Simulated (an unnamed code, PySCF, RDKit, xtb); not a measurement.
# Isomers of C4H8O2Se, a sample narrowed down, part 2 of 2

Which of a sample of isomers of C4H8O2Se is the most stable in the gas at 298.15 K, and what are its properties? The sample is small against all isomers, and the most stable one of this formula need not be in it.

xtb, the unnamed code and PySCF; isolated molecules. Earlier steps stand in the parts before.

**11. c093c at CCSD(T)/def2-SVP**

Contents of input.yaml:

```yaml
crystal:
  periodic: [false, false, false]
  atoms:
    - {symbol: C, position_ang: [3.052402, 0.293766, 0.054227]}
    - {symbol: C, position_ang: [1.992329, -0.408184, -0.778501]}
    - {symbol: C, position_ang: [1.001893, -1.237392, 0.055502]}
    - {symbol: C, position_ang: [0.200843, -0.388968, 1.014469]}
    - {symbol: O, position_ang: [0.605026, 0.049930, 2.064659]}
    - {symbol: O, position_ang: [-1.038058, -0.137767, 0.543480]}
    - {symbol: Se, position_ang: [0.947520, 0.874748, -1.895695]}
    - {symbol: H, position_ang: [3.763655, 0.834200, -0.588275]}
    - {symbol: H, position_ang: [3.620558, -0.448529, 0.641957]}
    - {symbol: H, position_ang: [2.604750, 1.009553, 0.758297]}
    - {symbol: H, position_ang: [2.466290, -1.098066, -1.494470]}
    - {symbol: H, position_ang: [2.140990, 1.345536, -2.617203]}
    - {symbol: H, position_ang: [1.583352, -1.954048, 0.658295]}
    - {symbol: H, position_ang: [0.322303, -1.794000, -0.606428]}
    - {symbol: H, position_ang: [-1.458248, 0.463252, 1.184740]}
basis:
  gaussian: {orbitals: def2-SVP}
total_charge: 0
correlation: {method: ccsd_t, frozen_orbitals: {H: 0, O: 1, Se: 9, C: 1}}
```

On the command line:

```bash
$ dft run input.yaml --threads 4 --pin off --max-ram 7830MiB --events-out events.jsonl --progress --plain --runs-dir runs
```

Log (excerpt; [...] marks lines left out):

```text
Warning: RAYON_NUM_THREADS=4 ignored (pool sized by the plan → 4); use --threads N
Functional definition: HF
  name "HF"
[...]
1567 factors; integrals over basis functions are off by at most 1.2e-3 eV
[...]
mean field -73611.87087304 eV, -2705.1863586660 hartree, gradient 9.7e-6 eV, S^2 0.000000; 0 other end points of the search recorded, 0 dependent functions left out
15 core orbitals not correlated: weight in the atoms' cores, before any rotation towards them, 1.000 or more for the frozen orbitals, at most 0.000 for the correlated occupied ones
reference -73611.87087304 eV, -2705.1863586660 hartree; 26, 26 occupied and 115, 115 virtual orbitals, 1567 factors
second order -31.64664293 eV of doubles, -0.00000000 eV of singles
cycle   1  -31.94305421 eV  change   -3.0e-1 eV  update   1.3e-1
[...]
cycle   9  -32.96801917 eV  change   -2.7e-5 eV  update   2.5e-5
perturbative correction -1.03506508 eV, -0.0380379400 hartree
Total energy: -73645.87395728 eV, -2706.4359489639 hartree
```

Wall time 52 s (4 threads of Intel Xeon Platinum 8175M at 2.50GHz (Skylake/Cascade Lake), shared host); peak memory 1.7 GiB.

**12. Putting it together**

Energies in kcal/mol from c209a; G adds the thermal terms to the CCSD(T)/def2-SVP + MP2/def2-TZVPP - MP2/def2-SVP energy. The columns left of the relaxed level are at the tight-binding geometries.

| label | SMILES | spin | GFN2-xTB | HF/STO-3G | r2SCAN-D4/def2-SVP | r2SCAN-D4/def2-SVP, relaxed | HF/def2-SVP | MP2/def2-SVP | CCSD(T)/def2-SVP + MP2/def2-TZVPP - MP2/def2-SVP | G | share at equilibrium | T1 |
| --- | --- | --- | --- | --- | --- | --- | --- | --- | --- | --- | --- | --- |
| c209a | C[C@H](C[SeH])C(=O)O | singlet | 0.0 | 0.0 | 0.0 | 0.0 | 0.0 | 0.0 | 0.0 | 0.0 | 85.4 % | 0.012 |
| c093c | C[C@H]([SeH])CC(=O)O | singlet | -1.4 | 4.5 | 1.5 | 0.5 | 1.8 | 0.7 | 1.1 | 1.4 | 8.0 % | 0.012 |
| c253a | C[Se]CCC(=O)O | singlet | 2.8 | -0.4 | 3.1 | 1.9 | 2.0 | 4.2 | 0.7 | 1.5 | 6.6 % | 0.012 |
| c528b | CCOC(=O)C[SeH] | singlet | 1.3 | -2.5 | 8.9 | 7.7 | 5.9 | 11.0 | 9.2 | 8.4 | < 0.1 % | 0.012 |
| c694b | COC(=O)[C@H](C)[SeH] | singlet | 3.3 | -1.1 | 7.6 | 8.6 | 7.5 | 11.0 | 10.0 | 8.4 | < 0.1 % | 0.012 |

Lowest found: c209a, `C[C@H](C[SeH])C(=O)O`, a singlet. Bond lengths: C1–C2 1.538 Å, C2–C3 1.526 Å, C2–C4 1.516 Å, C4–O5 1.206 Å, C4–O6 1.355 Å, C3–Se7 1.968 Å, C1–H8 1.102 Å, C1–H9 1.100 Å, C1–H10 1.101 Å, C2–H11 1.102 Å, C3–H12 1.100 Å, C3–H13 1.101 Å, Se7–H14 1.470 Å, O6–H15 0.974 Å. Some angles: C1–C2–C3 110.8°, C1–C2–C4 108.1°, C3–C2–C4 113.7°, C2–C3–Se7 114.9°, C2–C4–O5 125.2°, C2–C4–O6 112.2°, O5–C4–O6 122.4°, C1–C2–H11 109.0°, C3–C2–H11 109.8°, C4–C2–H11 105.2°.

```xyz
15

C    -0.9019   -1.8105   -1.2781
C    -0.7637   -0.7651   -0.1584
C    -1.0006   -1.4006    1.2084
C    -1.7026    0.3845   -0.4672
O    -1.4225    1.3531   -1.1279
O    -2.9467    0.1776    0.0282
Se   -0.7632   -0.1871    2.7395
H    -1.9168   -2.2389   -1.2907
H    -0.7035   -1.3567   -2.2607
H    -0.1832   -2.6306   -1.1260
H     0.2478   -0.3293   -0.1963
H    -2.0043   -1.8448    1.2747
H    -0.2662   -2.2037    1.3768
H    -2.0423    0.5065    2.5272
H    -3.4803    0.9392   -0.2609
```

**13. Density, orbitals and dipole (PBE0/def2-SVPD)**

Contents of input.yaml:

```yaml
crystal:
  periodic: [false, false, false]
  atoms:
    - {symbol: C, position_ang: [-0.901906, -1.810534, -1.278070]}
    - {symbol: C, position_ang: [-0.763680, -0.765136, -0.158421]}
    - {symbol: C, position_ang: [-1.000596, -1.400574, 1.208406]}
    - {symbol: C, position_ang: [-1.702577, 0.384462, -0.467193]}
    - {symbol: O, position_ang: [-1.422486, 1.353116, -1.127869]}
    - {symbol: O, position_ang: [-2.946708, 0.177648, 0.028195]}
    - {symbol: Se, position_ang: [-0.763247, -0.187052, 2.739454]}
    - {symbol: H, position_ang: [-1.916848, -2.238878, -1.290724]}
    - {symbol: H, position_ang: [-0.703529, -1.356689, -2.260692]}
    - {symbol: H, position_ang: [-0.183172, -2.630608, -1.125997]}
    - {symbol: H, position_ang: [0.247796, -0.329284, -0.196277]}
    - {symbol: H, position_ang: [-2.004278, -1.844835, 1.274678]}
    - {symbol: H, position_ang: [-0.266244, -2.203686, 1.376796]}
    - {symbol: H, position_ang: [-2.042309, 0.506452, 2.527163]}
    - {symbol: H, position_ang: [-3.480278, 0.939159, -0.260901]}
basis:
  gaussian:
    orbitals: def2-SVPD
total_charge: 0
hamiltonian:
  xc: pbe0
output: {forces: true, orbitals: {seedname: orbitals}}
```

On the command line:

```bash
$ dft run input.yaml --threads 4 --pin off --max-ram 7830MiB --events-out events.jsonl --progress --plain --runs-dir runs
```

Log (excerpt; [...] marks lines left out):

```text
Warning: RAYON_NUM_THREADS=4 ignored (pool sized by the plan → 4); use --threads N
Functional definition: PBE0
  name "PBE0"
[...]
2032 factors; their error is unknown
[...]
mean field -73692.20067918 eV, -2708.1384245923 hartree, gradient 3.7e-5 eV, S^2 0.000000; 0 other end points of the search recorded, 0 dependent functions left out
[...]
reference -73692.20073006 eV, -2708.1384264619 hartree; 41, 41 occupied and 190, 190 virtual orbitals, 2032 factors
[...]
Atom 10 at     0.247796    -0.329284    -0.196277 Å, force    -0.092650    -0.037669     0.010058 eV/Å
Atom 11 at    -2.004278    -1.844835     1.274678 Å, force     0.094631     0.034233     0.003938 eV/Å
Atom 12 at    -0.266244    -2.203686     1.376796 Å, force    -0.064475     0.073954    -0.035055 eV/Å
Atom 13 at    -2.042309     0.506452     2.527163 Å, force     0.012997     0.013926     0.033678 eV/Å
Atom 14 at    -3.480278     0.939159    -0.260901 Å, force     0.092130    -0.266555     0.109351 eV/Å
Dipole moment:    -0.231268    -0.423453    -0.091210 e Å
```

Run time: 9.6 s. Hardware: 4 threads of Intel Xeon Platinum 8175M at 2.50GHz (Skylake/Cascade Lake), shared host; peak memory 0.95 GiB.

**14. Electronic excitations (TD-PBE0/def2-SVPD)**

An in-house driver calls PySCF's response routines at TD-PBE0/def2-SVPD; it has no typed input.

Log:

```text
coarse grid: 58192 points
cycle   1  E = -2707.9855351441  dE = -5.298e-02  |g| = 8.802e-01  |ddm| = 5.620e+00
cycle   2  E = -2707.6611525397  dE =  3.244e-01  |g| = 1.580e+00  |ddm| = 2.701e+00
cycle   3  E = -2708.1236307491  dE = -4.625e-01  |g| = 2.723e-01  |ddm| = 1.908e+00
cycle   4  E = -2708.1372760614  dE = -1.365e-02  |g| = 7.973e-02  |ddm| = 3.520e-01
cycle   5  E = -2708.1383945521  dE = -1.118e-03  |g| = 1.858e-02  |ddm| = 1.106e-01
cycle   6  E = -2708.1384740322  dE = -7.948e-05  |g| = 5.551e-03  |ddm| = 3.926e-02
cycle   7  E = -2708.1384806225  dE = -6.590e-06  |g| = 1.130e-03  |ddm| = 9.463e-03
final grid: 123304 points
cycle   8  E = -2708.1385024233  dE =  3.499e-07  |g| = 1.959e-03  |ddm| = 1.446e-02
cycle   9  E = -2708.1385001717  dE =  2.252e-06  |g| = 3.871e-03  |ddm| = 6.880e-03
cycle  10  E = -2708.1385032565  dE = -3.085e-06  |g| = 3.644e-04  |ddm| = 4.362e-03
cycle  11  E = -2708.1385032860  dE = -2.952e-08  |g| = 4.156e-05  |ddm| = 5.041e-04
cycle  12  E = -2708.1385032863  dE = -3.465e-10  |g| = 1.349e-05  |ddm| = 9.156e-05
converged SCF energy = -2708.1385032863

Static polarisability (au): isotropic 84.852, principal 74.812 84.350 95.393

Singlet excitations
state   eV       nm        f      main configurations
  1   4.9132    252.3   0.00254   H->L+1 0.57, H->L 0.34
  2   5.3389    232.2   0.00260   H->L 0.62, H->L+1 0.35
  3   5.6561    219.2   0.03472   H->L+2 0.87
  4   5.7594    215.3   0.00451   H-1->L 0.55, H-1->L+1 0.36
  5   6.4155    193.3   0.00554   H->L+3 0.87
  6   6.5524    189.2   0.01534   H->L+4 0.84
  7   6.8983    179.7   0.02535   H->L+5 0.95
  8   7.0251    176.5   0.01085   H-1->L+1 0.55, H-1->L 0.38

Triplet excitations (Tamm-Dancoff, eV): 4.4458 5.0566 5.2017
```

The roots found:

| excited state | energy (eV) | strength |
| --- | --- | --- |
| 1 | 4.913 | 0.0025 |
| 2 | 5.339 | 0.0026 |
| 3 | 5.656 | 0.0347 |
| 4 | 5.759 | 0.0045 |
| 5 | 6.415 | 0.0055 |
| 6 | 6.552 | 0.0153 |
| 7 | 6.898 | 0.0254 |
| 8 | 7.025 | 0.0109 |

**15. NMR shieldings (GIAO PBE0/pcSseg-1)**

An in-house driver calls PySCF's response routines at GIAO PBE0/pcSseg-1; it has no typed input.

Log:

```text
coarse grid: 58192 points
cycle   1  E = -2708.1780367675  dE = -1.163e-01  |g| = 1.117e+00  |ddm| = 3.510e+00
cycle   2  E = -2707.8602143788  dE =  3.178e-01  |g| = 1.648e+00  |ddm| = 1.685e+00
cycle   3  E = -2708.3156738328  dE = -4.555e-01  |g| = 4.007e-01  |ddm| = 1.326e+00
cycle   4  E = -2708.3409317176  dE = -2.526e-02  |g| = 1.446e-01  |ddm| = 3.193e-01
cycle   5  E = -2708.3444255102  dE = -3.494e-03  |g| = 2.933e-02  |ddm| = 1.007e-01
cycle   6  E = -2708.3445682366  dE = -1.427e-04  |g| = 6.968e-03  |ddm| = 2.334e-02
cycle   7  E = -2708.3445784759  dE = -1.024e-05  |g| = 1.893e-03  |ddm| = 7.640e-03
cycle   8  E = -2708.3445793352  dE = -8.593e-07  |g| = 5.272e-04  |ddm| = 2.416e-03
final grid: 123304 points
cycle   9  E = -2708.3446201178  dE = -3.524e-08  |g| = 7.302e-04  |ddm| = 2.396e-03
cycle  10  E = -2708.3446199438  dE =  1.740e-07  |g| = 1.181e-03  |ddm| = 1.405e-03
cycle  11  E = -2708.3446202319  dE = -2.881e-07  |g| = 1.580e-04  |ddm| = 8.590e-04
cycle  12  E = -2708.3446202367  dE = -4.793e-09  |g| = 2.621e-05  |ddm| = 1.316e-04
cycle  13  E = -2708.3446202369  dE = -1.319e-10  |g| = 4.648e-06  |ddm| = 2.710e-05
converged SCF energy = -2708.3446202369

GIAO shielding tensors (ppm)
atom      isotropic    diamagn.    paramagn.     s11        s22        s33       span
  0 C      161.897     245.365     -83.468    145.230    153.921    186.540     41.310
  1 C      134.950     245.631    -110.681    126.277    133.269    145.304     19.027
  2 C      154.045     247.130     -93.085    134.796    152.762    174.576     39.779
  3 C        5.424     253.429    -248.005   -102.974     41.978     77.267    180.240
  4 O     -119.008     403.186    -522.194   -350.171   -250.134    243.283    593.454
  5 O      122.388     392.149    -269.761    -39.523    152.413    254.273    293.796
  6 Se    1796.615    2998.637   -1202.022   1395.755   1686.538   2307.550    911.795
  7 H       30.057      28.293       1.764     26.084     28.833     35.255      9.172
  8 H       29.672      28.719       0.953     25.005     27.423     36.588     11.584
  9 H       30.078      28.838       1.240     25.864     27.837     36.534     10.670
 10 H       28.702      32.065      -3.363     25.651     28.553     31.901      6.250
 11 H       28.397      29.913      -1.516     22.747     28.007     34.436     11.689
 12 H       29.429      29.846      -0.417     22.510     29.574     36.204     13.694
 13 H       28.874      29.686      -0.812     19.076     27.476     40.070     20.993
 14 H       25.647      30.147      -4.500     19.717     23.283     33.940     14.222
```

Isotropic shieldings, averaged over atoms that the bond graph makes equivalent (absolute, not shifts; non-relativistic, which misses 10 ppm and more beside bromine and heavier atoms):

| atoms | shielding (ppm) |
| --- | --- |
| C1 | 161.9 |
| C2 | 134.9 |
| C3 | 154.0 |
| C4 | 5.4 |
| O5 | -119.0 |
| O6 | 122.4 |
| Se7 | 1796.6 |
| H8, H9, H10 | 29.94 |
| H11 | 28.70 |
| H12, H13 | 28.91 |
| H14 | 28.87 |
| H15 | 25.65 |

**16. The cation at the same geometry (PBE0/def2-SVPD)**

input.yaml, as its differences from that of step 13:

```diff
@@ -21,5 +21,7 @@
     orbitals: def2-SVPD
-total_charge: 0
+total_charge: 1
+magnetization:
+  spin_polarized: true
+  initial_magnetization: 1
 hamiltonian:
-  xc: pbe0
-output: {forces: true, orbitals: {seedname: orbitals}}
+  xc: {name: PBE0}
```

On the command line:

```bash
$ dft run input.yaml --threads 4 --pin off --max-ram 7830MiB --events-out events.jsonl --progress --plain --runs-dir runs
```

Log (excerpt; [...] marks lines left out):

```text
Warning: RAYON_NUM_THREADS=4 ignored (pool sized by the plan → 4); use --threads N
[... 2 set-up lines as earlier in the session ...]
[...]
2032 factors; their error is unknown
[...]
mean field -73683.33105926 eV, -2707.8124720720 hartree, gradient 1.5e-5 eV, S^2 0.754128; 3 other end points of the search recorded, 0 dependent functions left out
reference -73683.33111962 eV, -2707.8124742904 hartree; 41, 40 occupied and 190, 191 virtual orbitals, 2032 factors
Total energy: -73683.33111962 eV, -2707.8124742904 hartree
```

It took 22 s on 4 threads of Intel Xeon Platinum 8175M at 2.50GHz (Skylake/Cascade Lake), shared host; peak memory 1.2 GiB.

Difference from the parent: 8.87 eV.

**17. The anion at the same geometry (PBE0/def2-SVPD)**

input.yaml, as its differences from that of step 16:

```diff
@@ -21,3 +21,3 @@
     orbitals: def2-SVPD
-total_charge: 1
+total_charge: -1
 magnetization:
@@ -26,2 +26,4 @@
 hamiltonian:
-  xc: {name: PBE0}
+  xc: pbe0
+scf:
+  lower_state_search: "off"
```

On the command line:

```bash
$ dft run input.yaml --threads 4 --pin off --max-ram 7830MiB --events-out events.jsonl --progress --plain --runs-dir runs
```

Log (excerpt; [...] marks lines left out):

```text
Warning: RAYON_NUM_THREADS=4 ignored (pool sized by the plan → 4); use --threads N
[... 2 set-up lines as earlier in the session ...]
[...]
2032 factors; their error is unknown
[...]
mean field -73691.20759799 eV, -2708.1019295317 hartree, gradient 8.2e-6 eV, S^2 0.750909; 0 other end points of the search recorded, 0 dependent functions left out
reference -73691.20764046 eV, -2708.1019310925 hartree; 42, 41 occupied and 189, 190 virtual orbitals, 2032 factors
Total energy: -73691.20764046 eV, -2708.1019310925 hartree
Checks for a lower state left out: stability, starts, cluster_reference, orbital_swaps, neighbouring_geometries, increment
```

It took 16 s on 4 threads of Intel Xeon Platinum 8175M at 2.50GHz (Skylake/Cascade Lake), shared host; peak memory 1.1 GiB.

Parent less the species with the added electron: -0.99 eV. The extra electron isn't bound at this geometry, so the number measures the basis, not the molecule.

**18. The triplet at the same geometry (PBE0/def2-SVPD)**

Contents of input.yaml:

```yaml
crystal:
  periodic: [false, false, false]
  atoms:
    - symbol: C
      position_ang: [-0.901906, -1.810534, -1.278070]
    - symbol: C
      position_ang: [-0.763680, -0.765136, -0.158421]
    - symbol: C
      position_ang: [-1.000596, -1.400574, 1.208406]
    - symbol: C
      position_ang: [-1.702577, 0.384462, -0.467193]
    - symbol: O
      position_ang: [-1.422486, 1.353116, -1.127869]
    - symbol: O
      position_ang: [-2.946708, 0.177648, 0.028195]
    - symbol: Se
      position_ang: [-0.763247, -0.187052, 2.739454]
    - symbol: H
      position_ang: [-1.916848, -2.238878, -1.290724]
    - symbol: H
      position_ang: [-0.703529, -1.356689, -2.260692]
    - symbol: H
      position_ang: [-0.183172, -2.630608, -1.125997]
    - symbol: H
      position_ang: [0.247796, -0.329284, -0.196277]
    - symbol: H
      position_ang: [-2.004278, -1.844835, 1.274678]
    - symbol: H
      position_ang: [-0.266244, -2.203686, 1.376796]
    - symbol: H
      position_ang: [-2.042309, 0.506452, 2.527163]
    - symbol: H
      position_ang: [-3.480278, 0.939159, -0.260901]
basis:
  gaussian:
    orbitals: def2-SVPD
magnetization:
  spin_polarized: true
  initial_magnetization: 2
hamiltonian:
  xc: pbe0
```

On the command line:

```bash
$ dft run input.yaml --threads 4 --pin off --max-ram 7830MiB --events-out events.jsonl --progress --plain --runs-dir runs
```

Log (excerpt; [...] marks lines left out):

```text
Warning: RAYON_NUM_THREADS=4 ignored (pool sized by the plan → 4); use --threads N
[... 2 set-up lines as earlier in the session ...]
[...]
2032 factors; their error is unknown
[...]
mean field -73687.66271184 eV, -2707.9716573683 hartree, gradient 1.7e-5 eV, S^2 2.004127; 2 other end points of the search recorded, 0 dependent functions left out
reference -73687.66276679 eV, -2707.9716593876 hartree; 42, 40 occupied and 189, 191 virtual orbitals, 2032 factors
Total energy: -73687.66276679 eV, -2707.9716593876 hartree
```

Run time: 21 s. Hardware: 4 threads of Intel Xeon Platinum 8175M at 2.50GHz (Skylake/Cascade Lake), shared host; peak memory 1.2 GiB.

It lies 4.54 eV above the singlet.

**19. Summary of results**

What follows sums up all 2 parts.

```
                                           quantity                                                                     value
                             lowest structure found                                             C[C@H](C[SeH])C(=O)O, singlet
                                      next finalist                   C[C@H]([SeH])CC(=O)O, singlet, 1.4 kcal/mol higher in G
          share at equilibrium, among the finalists                                                                    85.4 %
                                             funnel  36 starts, 36 minima at GFN2-xTB, 18 screening runs, 6 relaxed, 5 ranked
                     dipole moment (PBE0/def2-SVPD)                                                                    2.36 D
                       HOMO energy (PBE0/def2-SVPD)                                                                  -6.67 eV
                       LUMO energy (PBE0/def2-SVPD)                                                                  -0.27 eV
                     HOMO–LUMO gap (PBE0/def2-SVPD)                                                                   6.40 eV
              lowest excitation (TD-PBE0/def2-SVPD)                                                       4.91 eV (f = 0.003)
       strongest of the states computed, same level                                                       5.66 eV (f = 0.035)
lowest triplet excitation, same level, Tamm-Dancoff                                                                   4.45 eV
                         vertical ionisation energy                                                                   8.87 eV
                         vertical electron affinity                        -0.99 eV (unbound: the value depends on the basis)
                      vertical triplet less singlet                                                                  +4.54 eV
```

What this shows: `C[C@H](C[SeH])C(=O)O` comes out lowest. Its margin of 1.4 kcal/mol is inside the likely error of CCSD(T)/def2-SVP + MP2/def2-TZVPP - MP2/def2-SVP with harmonic terms (about 1.5 kcal/mol), so the order of the first two is not settled. r2SCAN-D4/def2-SVP, r2SCAN-D4/def2-SVP, relaxed, HF/def2-SVP and MP2/def2-SVP already put its bonding pattern lowest among the structures in one piece; GFN2-xTB favours the singlet C[C@H]([SeH])CC(=O)O; HF/STO-3G favours the singlet C[Se]C1OCCO1 (c711b, not a finalist). 9 minima inside the window were never screened. The search is not exhaustive (a finite list of starts, one conformer a finalist), so a lower isomer can't be ruled out. Only 11 drawn patterns were tried, so whole families of isomers are missing, and the result ranks this sample alone. The lowest isomer need not be the one that is made and kept in a bottle, which depends on barriers.
